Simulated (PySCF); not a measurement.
**NaAt under other conditions**

How does NaAt answer to another spin, charge, distance or environment?

The runs use PySCF 2.14.0; each script names its method and basis.

5 further runs of the same task are left out: 1 for a known fault of the program, 4 that didn't finish.

### Step 1. The system as given

NaAt: 2 atoms, charge 0, spin multiplicity 1.

Bond lengths: Na1–At2 2.790 Å.

### Step 2. The base run

Contents of input.py:

```python
from pyscf import gto, scf, mp

mol = gto.M(
    atom='Na 0 0 0; At 0 0 2.79',
    basis='def2-tzvp',
    ecp={'At': 'def2-tzvp'},
    charge=0,
    spin=0,
    verbose=3,
)
mf = scf.RHF(mol)
mf.kernel()
mp.MP2(mf, frozen=5).kernel()
mf.dip_moment()
print('orbital energies (hartree):', mf.mo_energy[..., max(0, mol.nelec[1]-3):mol.nelec[0]+3].round(4))
```

Command:

```console
$ OMP_NUM_THREADS=1 python input.py
```

Its log is not repeated here.

Base result: E(SCF) = -423.291234 Eh, E(MP2) − E(SCF) = -0.69155 Eh, μ = 9.43 D (of the SCF density).

The bond length is a typed value, not an optimised one.

### Step 3. Electric field 0.005 a.u.

Run 1 changes electric field: none → 0.005 a.u.

input.py, as its differences from that of step 2:

```diff
@@ -11,2 +11,7 @@
 mf = scf.RHF(mol)
+field = 0.005  # electric field along z, atomic units
+h = mf.get_hcore() + field*mol.intor('int1e_r')[2]
+mf.get_hcore = lambda *args: h
+e_nuc = mol.energy_nuc() - field*mol.atom_charges() @ mol.atom_coords()[:, 2]
+mf.energy_nuc = lambda *args: e_nuc
 mf.kernel()
```

Command:

```console
$ OMP_NUM_THREADS=1 python input.py
```

The program printed:

```text
converged SCF energy = -423.273581767073
E(RMP2) = -423.965949397469  E_corr = -0.692367630395871
E(SCS-RMP2) = -423.892718992376  E_corr = -0.61913722530242
Dipole moment(X, Y, Z, Debye):  0.00000, -0.00000, -8.49788
orbital energies (hartree): [-0.2872 -0.2669 -0.2669 -0.0304  0.0405  0.0405]
```

It took 1.8 s on 1 thread of Arm Neoverse V2, shared host.

This run: E(SCF) = -423.273582 Eh (+0.4803 eV from the base), E(MP2) − E(SCF) = -0.69237 Eh, μ = 8.50 D (of the SCF density).

### Step 4. Bond 2.455 Å

Run 2 changes bond length: 2.79 Å → 2.455 Å.

input.py, as its differences from that of step 2:

```diff
@@ -3,3 +3,3 @@
 mol = gto.M(
-    atom='Na 0 0 0; At 0 0 2.79',
+    atom='Na 0 0 0; At 0 0 2.455',
     basis='def2-tzvp',
```

Command:

```console
$ OMP_NUM_THREADS=1 python input.py
```

The program printed:

```text
converged SCF energy = -423.274644334309
E(RMP2) = -423.969230893589  E_corr = -0.694586559280183
E(SCS-RMP2) = -423.895401822611  E_corr = -0.620757488302188
Dipole moment(X, Y, Z, Debye): -0.00000,  0.00000, -8.15592
orbital energies (hartree): [-0.3201 -0.301  -0.301  -0.0118  0.0474  0.0474]
```

Wall time 1.8 s (1 thread of Arm Neoverse V2, shared host).

Result: E(SCF) = -423.274644 Eh (+0.4514 eV from the base), E(MP2) − E(SCF) = -0.69459 Eh, μ = 8.16 D (of the SCF density).

### Step 5. Quintet (UHF)

Run 3 changes spin (2S): 0 → 4; SCF type: RHF → UHF.

Contents of input.py:

```python
from pyscf import gto, scf, mp

mol = gto.M(
    atom='Na 0 0 0; At 0 0 2.79',
    basis='def2-tzvp',
    ecp={'At': 'def2-tzvp'},
    charge=0,
    spin=4,
    verbose=3,
)
mf = scf.UHF(mol)
mf.kernel()
mp.MP2(mf, frozen=5).kernel()
mf.dip_moment()
print('orbital energies (hartree):', [e[max(0, n-3):n+3].round(4) for e, n in zip(mf.mo_energy, mol.nelec)])
```

Command:

```console
$ OMP_NUM_THREADS=1 python input.py
```

The program printed:

```text
WARN: HOMO -0.247263070649258 >= LUMO -1.07213952156777

WARN: HOMO -0.0968254342331392 >= LUMO -0.144266393351075

WARN: HOMO -0.114682435488199 >= LUMO -0.159630469327698

WARN: HOMO -0.118490674727944 >= LUMO -0.162376511804649

WARN: HOMO -0.119252446813199 >= LUMO -0.164169855621232

WARN: HOMO -0.118932664694547 >= LUMO -0.165323939038246

WARN: HOMO -0.118993200320212 >= LUMO -0.165693852122942

WARN: HOMO -0.119034914789971 >= LUMO -0.165660218676767

WARN: HOMO -0.119043172956516 >= LUMO -0.165619919061489

WARN: HOMO -0.119059786513326 >= LUMO -0.165612262383373

WARN: HOMO -0.119063834102185 >= LUMO -0.165606845382319

WARN: HOMO -0.11906396359015 >= LUMO -0.165605431294458

converged SCF energy = -422.946381841102  <S^2> = 6.0093693  2S+1 = 5.0037463
E(UMP2) = -423.588848036922  E_corr = -0.642466195819868
E(SCS-UMP2) = -423.516642255812  E_corr = -0.570260414709073
Dipole moment(X, Y, Z, Debye): -0.00000,  0.00000,  9.05421
orbital energies (hartree): [array([-0.5491, -0.1771, -0.1191,  0.0287,  0.0292,  0.0843]), array([-1.5114, -1.0083, -0.5034, -0.1656, -0.1579,  0.0246])]
```

Wall time 2.6 s (1 thread of Arm Neoverse V2, shared host).

This run: E(SCF) = -422.946382 Eh (+9.3839 eV from the base), E(MP2) − E(SCF) = -0.64247 Eh, ⟨S²⟩ = 6.009, μ = 9.05 D (reversed against the base) (of the SCF density).

This is not the lowest spin state: the same input with spin=0 ends 9.38 eV lower.

### Step 6. Bond 2.232 Å

Run 4 changes bond length: 2.79 Å → 2.232 Å.

input.py, as its differences from that of step 2:

```diff
@@ -3,3 +3,3 @@
 mol = gto.M(
-    atom='Na 0 0 0; At 0 0 2.79',
+    atom='Na 0 0 0; At 0 0 2.232',
     basis='def2-tzvp',
```

Command:

```console
$ OMP_NUM_THREADS=1 python input.py
```

The program printed:

```text
converged SCF energy = -423.235363291974
E(RMP2) = -423.933350665923  E_corr = -0.697987373949071
E(SCS-RMP2) = -423.858900083721  E_corr = -0.623536791746797
Dipole moment(X, Y, Z, Debye):  0.00000, -0.00000, -7.41591
orbital energies (hartree): [-0.3216 -0.3106 -0.3106 -0.0073  0.051   0.051 ]
```

It took 1.6 s on 1 thread of Arm Neoverse V2, shared host.

Outcome: E(SCF) = -423.235363 Eh (+1.5203 eV from the base), E(MP2) − E(SCF) = -0.69799 Eh, μ = 7.42 D (of the SCF density).

### Step 7. Comparison

```tsv
run	E(SCF) (hartree)	from base (eV)	SCF dipole (D)	after the SCF
base	-423.291234	0	9.43	MP2 correlation -18.818 eV, core frozen
electric field 0.005 a.u.	-423.273582	+0.4803	8.50	MP2 correlation -18.840 eV, core frozen
bond 2.455 Å	-423.274644	+0.4514	8.16	MP2 correlation -18.901 eV, core frozen
quintet (UHF)	-422.946382	+9.3839	9.05	MP2 correlation -17.482 eV, core frozen
bond 2.232 Å	-423.235363	+1.5203	7.42	MP2 correlation -18.993 eV, core frozen
```

Of the runs whose energies can be compared, “quintet (UHF)” moves the SCF energy most (+9.384 eV). The quintet solution found lies 9.38 eV above the base singlet at this geometry and level.
